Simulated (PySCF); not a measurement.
# BCCD(T)/LANL2DZ (core potential) run of InH3 (SMILES [InH3])

Aim: the energy change on altering one bond length of InH3 at BCCD(T)/LANL2DZ (core potential), from 2 runs. 

Program for the calculation: PySCF 2.14.0.

7 further runs of the same task are left out: 7 set aside as unsound or not needed.

**1. Starting point**

InH3: 4 atoms, total charge 0, spin state singlet. SMILES: `[InH3]`. The shape is that of a PBE0-D4/def2-TZVP optimisation.

Bond lengths: In1–H2 1.724 Å, In1–H3 1.724 Å, In1–H4 1.724 Å. Angles: H2–In1–H3 120.0°, H2–In1–H4 120.0°, H3–In1–H4 120.0°.

**2. A single-point energy at BCCD(T)/LANL2DZ (core potential)**

job.py reads:

```python
from pyscf import gto, cc
from pyscf.cc.bccd import bccd_kernel_

molecule = gto.M(
    atom='''
In     0.026267    -0.028535    -0.009638
H      0.785181     2.864825     1.281612
H     -2.070384    -0.202768    -2.497084
H      1.364004    -2.747662     1.186748
''',
    basis='lanl2dz',
    max_memory=1860,
    charge=0,
    unit='bohr',
    verbose=4,
    ecp={'In': 'lanl2dz'},
)

calc0 = molecule.RHF()
calc0.conv_tol = 1e-10
calc0.kernel()
if not calc0.converged:
    calc0 = calc0.newton().run(calc0.mo_coeff, calc0.mo_occ)

mycc = cc.CCSD(calc0).run()
mycc = bccd_kernel_(mycc, diis=True)
e_t = mycc.ccsd_t()
e_final = mycc.e_tot + e_t
print('E(%s) = %.9f' % ('BCCD(T)', e_final))
```

On the command line:

```
$ OMP_NUM_THREADS=1 python job.py
```

The program printed:

```text
PySCF version 2.14.0

[INPUT] num. atoms = 4
[INPUT] num. electrons = 6
[INPUT] charge = 0
[INPUT] spin (= nelec alpha-beta = 2S) = 0
[INPUT] symmetry False subgroup None
[INPUT] Mole.unit = bohr
[INPUT] Symbol           X                Y                Z      unit          X                Y                Z       unit  Magmom
[INPUT]  1 In     0.013899897799  -0.015100071714  -0.005100209959 AA    0.026267000000  -0.028535000000  -0.009638000000 Bohr   0.0
[INPUT]  2 H      0.415499891647   1.516000103274   0.678199863642 AA    0.785181000000   2.864825000000   1.281612000000 Bohr   0.0
[INPUT]  3 H     -1.095600030653  -0.107300204704  -1.321399946553 AA   -2.070384000000  -0.202768000000  -2.497084000000 Bohr   0.0
[INPUT]  4 H      0.721799832404  -1.454000113711   0.627999996705 AA    1.364004000000  -2.747662000000   1.186748000000 Bohr   0.0

[... 40 lines left out ...]
converged SCF energy = -3.47752605338502
[... 11 lines left out ...]
Init t2, MP2 energy = -3.51686499289715  E_corr(MP2) -0.0393389395121281
[... 10 lines left out ...]
CCSD converged
[... 22 lines left out ...]
CCSD converged
[... 20 lines left out ...]
CCSD converged
[... 3 lines left out ...]
******** <class 'pyscf.cc.ccsd.CCSD'> ********
CC2 = 0
CCSD nocc = 3, nmo = 14
max_cycle = 50
direct = 0
conv_tol = 1e-07
conv_tol_normt = 1e-05
diis_space = 6
diis_start_cycle = 0
diis_start_energy_diff = 1e+09
Init E_corr(CCSD) = -0.0577777689551761
cycle = 1  E_corr(CCSD) = -0.057777730142414  dE = 3.8812762e-08  norm(t1,t2) = 8.20717e-05
cycle = 2  E_corr(CCSD) = -0.0577779998779313  dE = -2.69735517e-07  norm(t1,t2) = 1.84427e-05
cycle = 3  E_corr(CCSD) = -0.0577780850154558  dE = -8.51375245e-08  norm(t1,t2) = 6.06602e-06
CCSD converged
E(CCSD) = -3.534185652982878  E_corr = -0.05777808501545584
BCC iter:    2  E:      -3.534185652983  dE:   -8.824e-08  |t1|:    1.347e-06
CCSD(T) correction = -0.000662405837128588
E(BCCD(T)) = -3.534848059
```

Wall time 1.3 s (1 thread of Intel Xeon Platinum 8259CL at 2.50GHz (Skylake/Cascade Lake), shared host); peak memory 0.12 GiB.

**3. The distorted shape, same level**

input.xyz reads:

```xyz
4
H3In
In    -0.552419     1.136018    -0.511579
H     -0.150819     2.667118     0.171721
H     -1.661919     1.043818    -1.827879
H      0.721800    -1.454000     0.628000
```

run.py reads:

```python
from pyscf import gto, scf, cc
from pyscf.cc.bccd import bccd_kernel_

mol = gto.Mole()
mol.atom = 'input.xyz'
mol.max_memory = 1860
mol.verbose = 3
mol.ecp = {'In': 'lanl2dz'}
mol.basis = 'lanl2dz'
mol.build()

mf = scf.RHF(mol)
mf.conv_tol = 1e-10
mf.kernel()
if not mf.converged:
    mf = mf.newton().run(mf.mo_coeff, mf.mo_occ)

mycc = cc.CCSD(mf).run()
mycc = bccd_kernel_(mycc, diis=True)
e_t = mycc.ccsd_t()
etot = mycc.e_tot + e_t
print('Final energy', etot)
```

On the command line:

```
$ OMP_NUM_THREADS=1 python run.py
```

The program printed:

```text
converged SCF energy = -3.35375202002963
E(CCSD) = -3.450475259385541  E_corr = -0.09672323935590908
BCCD loop starts.

[... 22 lines left out ...]
CCSD converged
[... 25 lines left out ...]
CCSD converged
[... 22 lines left out ...]
CCSD converged
[... 3 lines left out ...]
******** <class 'pyscf.cc.ccsd.CCSD'> ********
CC2 = 0
CCSD nocc = 3, nmo = 14
max_cycle = 50
direct = 0
conv_tol = 1e-07
conv_tol_normt = 1e-05
diis_space = 6
diis_start_cycle = 0
diis_start_energy_diff = 1e+09
Init E_corr(CCSD) = -0.102603408669894
cycle = 1  E_corr(CCSD) = -0.102604397335154  dE = -9.8866526e-07  norm(t1,t2) = 3.68236e-05
cycle = 2  E_corr(CCSD) = -0.102604175834878  dE = 2.21500276e-07  norm(t1,t2) = 7.08467e-06
cycle = 3  E_corr(CCSD) = -0.102604137027099  dE = 3.88077789e-08  norm(t1,t2) = 2.68037e-06
CCSD converged
E(CCSD) = -3.450343377932135  E_corr = -0.1026041370270992
BCC iter:    3  E:      -3.450343377932  dE:   -7.178e-09  |t1|:    2.369e-06
CCSD(T) correction = -0.00251383896793133
Final energy -3.4528572169000644
```

Wall time 1.3 s (1 thread of Intel Xeon Platinum 8259CL at 2.50GHz (Skylake/Cascade Lake), shared host); peak memory 0.12 GiB.

**4. Outcome**

At BCCD(T)/LANL2DZ (core potential):

| quantity | value |
| --- | --- |
| first shape: total energy | -3.53485 Eh |
| first shape: correlation energy | -57.3 mEh |
| first shape: (T) correction | -0.66 mEh |
| distorted shape: total energy | -3.45286 Eh |
| distorted shape: correlation energy | -99.1 mEh |
| distorted shape: (T) correction | -2.51 mEh |
| energy change with the In1–H4 bond stretched from 1.724 to 3.103 Å | 2.231 eV |

What this shows: With the In1–H4 bond stretched from 1.724 to 3.103 Å the energy rises by 2.23 eV (51 kcal/mol). The first shape isn't relaxed at this level, so the change isn't measured from a minimum. A restricted reference can't describe the breaking bond well at this length. The triples (first shape) make up 1.2 % of the correlation energy. The triples (distorted shape) make up 2.5 % of the correlation energy.
